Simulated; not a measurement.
# F2GeH2Se: rigid scan of one bond length, by script

How does the energy of F2GeH2Se change as one bond is stretched? The task is a rigid scan of one bond length, for F2GeH2Se. SMILES: [F][GeH]([F])[SeH].

All numbers are computed with the Python package of the program. Level of theory: PBE0/def2-SVP.

## Step 1: The system

Bond lengths: F1–Ge2 1.812 Å, Ge2–F3 1.769 Å, Ge2–Se4 2.333 Å, Ge2–H5 1.546 Å, Se4–H6 1.597 Å. Angles: F1–Ge2–F3 110.2°, F1–Ge2–Se4 109.0°, F1–Ge2–H5 108.6°, F3–Ge2–Se4 109.0°, F3–Ge2–H5 108.5°, Se4–Ge2–H5 111.5°, Ge2–Se4–H6 90.2°.

The script holds or builds the structure itself.

## Step 2: The script

The input, f2geh2se.py:

```python
import warnings

import dft as az
import matplotlib.pyplot as plt
import numpy as np


def main() -> None:
    warnings.simplefilter("ignore", az.DeckWarning)

    geometry = (
        az.Crystal.molecule()
        .atom("F", [2.0962, -0.5248, 0.5896])
        .atom("Ge", [0.4021, -0.387, -0.0384])
        .atom("F", [0.4069, -0.3381, -1.8065])
        .atom("Se", [-0.5516, 1.5815, 0.7734])
        .atom("H", [-0.3941, -1.6318, 0.4149])
        .atom("H", [-1.9173, 1.2362, 0.0208])
    )

    symbols = [site.symbol for site in geometry.cartesian_sites]
    start = np.array([site.position_ang for site in geometry.cartesian_sites])
    axis = (start[4] - start[1]) / np.linalg.norm(start[4] - start[1])
    moving = [4]
    lengths, energies = [1.31, 1.42, 1.55, 1.7, 1.93, 2.32, 2.78, 3.4], []
    for length in lengths:
        xyz = start.copy()
        xyz[moving] += (length - np.linalg.norm(start[4] - start[1])) * axis
        point = az.Crystal.molecule()
        for symbol, place in zip(symbols, xyz):
            point = point.atom(symbol, place.tolist())
        calc = (
            point.calculation()
            .basis(gaussian="def2-SVP")
            .functional("pbe0")
            .spin("collinear")
        )
        rep = calc.run().report
        energies.append(rep["free_energy_ev"])
        print(f"r = {length:6.3f} A  E = {energies[-1]:.5f} eV  <S^2> = {abs(rep['mean_field']['state']['spin_squared']):.3f}")

    print("energy above the lowest point (eV):", [round(e - min(energies), 3) for e in energies])
    plt.figure(figsize=(4.5, 3))
    plt.plot(lengths, np.array(energies) - min(energies), "o-")
    plt.xlabel("bond length (A)")
    plt.ylabel("E - E(min) (eV)")
    plt.tight_layout()
    plt.savefig("scan.png", dpi=100)


if __name__ == "__main__":
    main()
```

## Step 3: The calls as engine input

The engine receives this input (first run):

```yaml
crystal:
  periodic: [false, false, false]
  atoms:
    - { symbol: F, position_ang: [2.0962, -0.5248, 0.5896] }
    - { symbol: Ge, position_ang: [0.4021, -0.387, -0.0384] }
    - { symbol: F, position_ang: [0.4069, -0.3381, -1.8065] }
    - { symbol: Se, position_ang: [-0.5516, 1.5815, 0.7734] }
    - { symbol: H, position_ang: [-0.272724174881967, -1.4420378458842908, 0.3457971847199141] }
    - { symbol: H, position_ang: [-1.9173, 1.2362, 0.0208] }
basis:
  gaussian:
    orbitals: def2-SVP
hamiltonian:
  xc: pbe0
magnetization:
  spin_polarized: true
```

## Step 4: The run

The run is started by

```console
$ python f2geh2se.py
```

The log of the run:

```text
r =  1.310 A  E = -127296.45221 eV  <S^2> = 0.000
r =  1.420 A  E = -127296.92762 eV  <S^2> = 0.000
r =  1.550 A  E = -127297.04967 eV  <S^2> = 0.000
r =  1.700 A  E = -127296.84898 eV  <S^2> = 0.000
r =  1.930 A  E = -127296.21520 eV  <S^2> = 0.000
r =  2.320 A  E = -127294.95953 eV  <S^2> = 0.000
r =  2.780 A  E = -127293.96639 eV  <S^2> = 0.637
r =  3.400 A  E = -127293.64504 eV  <S^2> = 0.950
energy above the lowest point (eV): [0.597, 0.122, 0.0, 0.201, 0.834, 2.09, 3.083, 3.405]
```

Wall time 66 s (1 thread of Arm Neoverse V2, shared host); peak memory 0.51 GiB.

## Step 5: What changed from run to run

The engine's inputs for some of the other runs:

Run 2, against run 1:

```diff
@@ -8 +8 @@
-    - { symbol: H, position_ang: [-0.272724174881967, -1.4420378458842908, 0.3457971847199141] }
+    - { symbol: H, position_ang: [-0.3293888002537351, -1.5306288100425136, 0.3780580170246397] }
```

Run 3, against run 1:

```diff
@@ -8 +8 @@
-    - { symbol: H, position_ang: [-0.272724174881967, -1.4420378458842908, 0.3457971847199141] }
+    - { symbol: H, position_ang: [-0.3963560847840067, -1.6353272222295046, 0.4161844552029518] }
```

Run 4, against run 1:

```diff
@@ -8 +8 @@
-    - { symbol: H, position_ang: [-0.272724174881967, -1.4420378458842908, 0.3457971847199141] }
+    - { symbol: H, position_ang: [-0.47362602847278146, -1.7561330824452628, 0.4601764992548503] }
```

## Step 6: Run by run

From the records of these 8 runs:

```tsv
run	distance (Å)	energy from run 3 (eV)	<S²>	SCF cycles	CPU time (s)
1	1.31	0.5975	0.00	17	5.6
2	1.42	0.1220	0.00	17	5.5
3	1.55	0.0000	0.00	17	5.3
4	1.70	0.2007	0.00	17	5.3
5	1.93	0.8345	0.00	18	5.7
6	2.32	2.0901	0.00	27	9.1
7	2.78	3.0833	0.64	52	15
8	3.40	3.4046	0.95	48	14
```

## Step 7: What came out

```
                  quantity     value
             runs compared         8
           range of energy  3.405 eV
lowest point, distance (Å)      1.55
```

In words: The lowest point, at 1.55, lies inside the range. The ends stand 0.597 and 3.4 eV above it. The distance scanned is the script's pair 1, 4. <S²> moves from 0.00 to 0.95: along the scan the mean field breaks spin symmetry. Caveats:
- The rest of the molecule is held rigid at a force-field or estimated start geometry, and the basis set is modest; single-reference methods fail as a bond breaks.
